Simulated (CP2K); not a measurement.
# CsCl (SMILES [Cl][Cs]): revPBE-D3(BJ)/TZV2P-MOLOPT-PBE-GTH (core potential)

Aim: the vertical ionisation energy of CsCl at revPBE-D3(BJ)/TZV2P-MOLOPT-PBE-GTH (core potential), from 2 runs. 

Program for the calculation: CP2K 2026.2.

1 further run of the same task is left out (set aside as unsound or not needed).

## Step 1: Starting point

CsCl has 2 atoms, charge 0, and is taken as a singlet. As SMILES, `[Cl][Cs]`. The bond length is the measured one.

Bond lengths: Cl1–Cs2 2.906 Å.

## Step 2: The energy at revPBE-D3(BJ)/TZV2P-MOLOPT-PBE-GTH (core potential)

Input file molecule.inp:

```
&FORCE_EVAL
  METHOD QUICKSTEP
  &DFT
    BASIS_SET_FILE_NAME BASIS_MOLOPT_UZH
    POTENTIAL_FILE_NAME POTENTIAL_UZH
    CHARGE 0
    MULTIPLICITY 1
    &QS
      METHOD GPW
      EPS_DEFAULT 1.0E-10
    &END QS
    &MGRID
      CUTOFF 400
      REL_CUTOFF 50
      NGRIDS 4
    &END MGRID
    &POISSON
      PERIODIC NONE
      POISSON_SOLVER MULTIPOLE
    &END POISSON
    &SCF
      SCF_GUESS ATOMIC
      EPS_SCF 1.0E-06
      MAX_SCF 40
      &OT ON
        MINIMIZER DIIS
        PRECONDITIONER FULL_ALL
      &END OT
      &OUTER_SCF
        EPS_SCF 1.0E-06
        MAX_SCF 5
      &END OUTER_SCF
    &END SCF
    &XC
      &XC_FUNCTIONAL
        &PBE
          PARAMETRIZATION REVPBE
        &END PBE
      &END XC_FUNCTIONAL
      &VDW_POTENTIAL
        POTENTIAL_TYPE PAIR_POTENTIAL
        &PAIR_POTENTIAL
          TYPE DFTD3(BJ)
          PARAMETER_FILE_NAME dftd3.dat
          REFERENCE_FUNCTIONAL revPBE
          R_CUTOFF 15
        &END PAIR_POTENTIAL
      &END VDW_POTENTIAL
    &END XC
    &PRINT
      &MOMENTS
        PERIODIC F
        REFERENCE COM
        MAX_MOMENT 1
      &END MOMENTS
      &MO_CUBES
        NLUMO 3
        NHOMO -1
        WRITE_CUBE F
      &END MO_CUBES
      &HIRSHFELD OFF
      &END HIRSHFELD
    &END PRINT
  &END DFT
  &SUBSYS
    &CELL
      ABC [angstrom] 9.4 9.4 12.3
      PERIODIC NONE
    &END CELL
    &COORD
      UNIT bohr
      Cl     0.0000000     0.0000000     0.0000000
      Cs     0.0000000     0.0000000     5.4920581
    &END COORD
    &TOPOLOGY
      &CENTER_COORDINATES
      &END CENTER_COORDINATES
    &END TOPOLOGY
    &KIND Cl
      BASIS_SET TZV2P-MOLOPT-PBE-GTH-q7
      POTENTIAL GTH-PBE-q7
    &END KIND
    &KIND Cs
      BASIS_SET TZV2P-MOLOPT-PBE-GTH-q9
      POTENTIAL GTH-PBE-q9
    &END KIND
  &END SUBSYS
&END FORCE_EVAL
&GLOBAL
  PROJECT_NAME molecule
  RUN_TYPE ENERGY
  PRINT_LEVEL MEDIUM
&END GLOBAL
```

On the command line:

```sh
$ OMP_NUM_THREADS=1 cp2k.psmp -i molecule.inp > molecule.out 2>&1
```

Log:

```text
CP2K| version string:                                       CP2K version 2026.2
[...]
 GLOBAL| Method name                                                        CP2K
[...]
 GLOBAL| Run type                                                         ENERGY
[...]
 DFT| Spin restricted Kohn-Sham (RKS) calculation                            RKS
 DFT| Multiplicity                                                             1
[...]
 DFT| Charge                                                                   0
[...]
 FUNCTIONAL| PBE:
[...]
 QS| Method:                                                                 GPW
[...]
 QS| Density cutoff [a.u.]:                                                200.0
[...]
 QS| Relative density cutoff [a.u.]:                                        25.0
[...]
                             - Atoms:                                          2
[...]
                             - Spherical basis functions:                     52
[...]
 Number of electrons:                                                         16
[...]
     1 OT DIIS     0.15E+00    1.1     0.24996434       -34.2093813316 -3.42E+01
[...]
    23 OT DIIS     0.15E+00    1.2     0.00000040       -35.2120707852 -2.54E-11
  *** SCF run converged in    23 steps ***
[...]
  Overlap energy of the core charge distribution:               0.00000000000001
  Self energy of the core charge distribution:                -76.05955879256932
  Core Hamiltonian energy:                                     15.98869622465667
  Hartree energy:                                              31.05821577097706
  Exchange-correlation energy:                                 -6.19789140747620
  Dispersion energy:                                           -0.00153258082660
  Total energy:                                               -35.21207078523839
[...]
                     Mulliken Population Analysis
 #  Atom  Element  Kind  Atomic population                           Net charge
       1     Cl       1          7.698342                             -0.698342
       2     Cs       2          8.301658                              0.698342
 # Total charge                             16.000000                  0.000000
[...]
  Dipole moment [Debye]
    X=  0.3526353E-05 Y=  0.1288739E-05 Z=  0.9620103E+01  Total=      9.6201031
[...]
 HOMO - LUMO gap [eV] :    3.178608
 ENERGY| Total FORCE_EVAL ( QS ) energy [hartree]            -35.212070785238389
[...]
```

Run time: 29 s. Hardware: 1 thread of Arm Neoverse V2, shared host; peak memory 0.89 GiB.

## Step 3: The doublet cation at the same level

Input file qs.inp:

```
&GLOBAL
    PROJECT_NAME qs
    RUN_TYPE ENERGY
    PRINT_LEVEL MEDIUM
&END

&FORCE_EVAL
    METHOD QS
    &DFT
        BASIS_SET_FILE_NAME BASIS_MOLOPT_UZH
        POTENTIAL_FILE_NAME POTENTIAL_UZH
        CHARGE 1
        MULTIPLICITY 2
        SPIN_POLARIZED T
        &QS
            METHOD GPW
            EPS_DEFAULT 1.0E-10
        &END
        # real-space grids
        &MGRID
            CUTOFF 400
            REL_CUTOFF 50
            NGRIDS 4
        &END
        &POISSON
            PERIODIC NONE
            POISSON_SOLVER MULTIPOLE
        &END
        &SCF
            SCF_GUESS ATOMIC
            EPS_SCF 1.0E-06
            MAX_SCF 40
            &OT ON
                MINIMIZER CG
                PRECONDITIONER FULL_ALL
            &END
            &OUTER_SCF
                EPS_SCF 1.0E-06
                MAX_SCF 5
            &END
        &END
        &XC
            &XC_FUNCTIONAL
                &PBE
                    PARAMETRIZATION REVPBE
                &END
            &END
            &VDW_POTENTIAL
                POTENTIAL_TYPE PAIR_POTENTIAL
                &PAIR_POTENTIAL
                    TYPE DFTD3(BJ)
                    PARAMETER_FILE_NAME dftd3.dat
                    REFERENCE_FUNCTIONAL revPBE
                    R_CUTOFF 15
                &END
            &END
        &END
        &PRINT
            &MOMENTS
                PERIODIC F
                REFERENCE COM
                MAX_MOMENT 1
            &END
            &MO_CUBES
                NLUMO 5
                NHOMO -1
                WRITE_CUBE F
            &END
            &HIRSHFELD OFF
            &END
        &END
    &END
    # atoms, cell and kinds
    &SUBSYS
        &CELL
            ABC [angstrom] 9.4 9.4 12.3
            PERIODIC NONE
        &END
        &COORD
            Cl     0.000000     0.000000     0.000000
            Cs     0.000000     0.000000     2.906272
        &END
        &TOPOLOGY
            &CENTER_COORDINATES
            &END
        &END
        &KIND Cl
            BASIS_SET TZV2P-MOLOPT-PBE-GTH-q7
            POTENTIAL GTH-PBE-q7
        &END
        &KIND Cs
            BASIS_SET TZV2P-MOLOPT-PBE-GTH-q9
            POTENTIAL GTH-PBE-q9
        &END
    &END
&END
```

On the command line:

```sh
$ OMP_NUM_THREADS=1 cp2k.psmp qs.inp > qs.out
```

Log:

```text
CP2K| version string:                                       CP2K version 2026.2
[...]
 GLOBAL| Method name                                                        CP2K
[...]
 GLOBAL| Run type                                                         ENERGY
[...]
 DFT| Spin unrestricted (spin-polarized) Kohn-Sham calculation               UKS
 DFT| Multiplicity                                                             2
[...]
 DFT| Charge                                                                   1
[...]
 FUNCTIONAL| PBE:
[...]
 QS| Method:                                                                 GPW
[...]
 QS| Density cutoff [a.u.]:                                                200.0
[...]
 QS| Relative density cutoff [a.u.]:                                        25.0
[...]
                             - Atoms:                                          2
[...]
                             - Spherical basis functions:                     52
[...]
 Number of electrons:                                                          8
[...]
     1 OT CG       0.15E+00    1.8     0.15542894       -33.4838543797 -3.35E+01
[...]
     8 OT CG       0.46E+00    2.0     0.00000085       -34.9003205125 -1.66E-09
  *** SCF run converged in     8 steps ***
[...]
  Overlap energy of the core charge distribution:               0.00000000000001
  Self energy of the core charge distribution:                -76.05955879256932
  Core Hamiltonian energy:                                     15.77718752579280
  Hartree energy:                                              31.30351818774715
  Exchange-correlation energy:                                 -5.91993485268850
  Dispersion energy:                                           -0.00153258082477
  Total energy:                                               -34.90032051254264
[...]
                     Mulliken Population Analysis
 #  Atom  Element  Kind  Atomic population (alpha,beta) Net charge  Spin moment
       1     Cl       1         3.964429     3.009521     0.026050     0.954908
       2     Cs       2         4.035571     3.990479     0.973950     0.045092
 # Total charge and spin        8.000000     7.000000     1.000000     1.000000
[...]
  Dipole moment [Debye]
    X= -0.1583635E-01 Y= -0.7688649E-01 Z=  0.2111400E+01  Total=      2.1128583
[...]
 WARNING : did not converge in ot_eigensolver
 number of iterations          299  exceeded maximum
 current gradient / target gradient   2.2727855581424780E-005  /    1.0000000000000001E-005
[...]
 HOMO - LUMO gap [eV] :    0.554285
 ENERGY| Total FORCE_EVAL ( QS ) energy [hartree]            -34.900320512542642
[...]
```

It took 2.6 min on 1 thread of Arm Neoverse V2, shared host; peak memory 1.1 GiB.

## Step 4: What came out

Level: revPBE-D3(BJ)/TZV2P-MOLOPT-PBE-GTH (core potential).

| quantity | value |
| --- | --- |
| singlet CsCl: total energy | -35.21207 Eh |
| singlet CsCl: dipole moment | 9.62 D |
| singlet CsCl: HOMO energy | -4.62 eV |
| singlet CsCl: LUMO energy | -1.44 eV |
| singlet CsCl: HOMO–LUMO gap | 3.18 eV |
| singlet CsCl: dispersion energy | -4.02 kJ/mol |
| doublet cation: total energy | -34.90032 Eh |
| doublet cation: HOMO energy (highest over α and β) | -12.82 eV |
| doublet cation: LUMO energy (lowest over α and β) | -12.26 eV |
| doublet cation: dispersion energy | -4.02 kJ/mol |
| doublet cation: ⟨S²⟩ | 0.754 |
| vertical ionisation energy (to the doublet cation) | 8.483 eV |

In words: The vertical ionisation energy comes to 8.48 eV (196 kcal/mol). The negative HOMO energy of the first species, 4.62 eV, lies 3.86 eV below that difference.
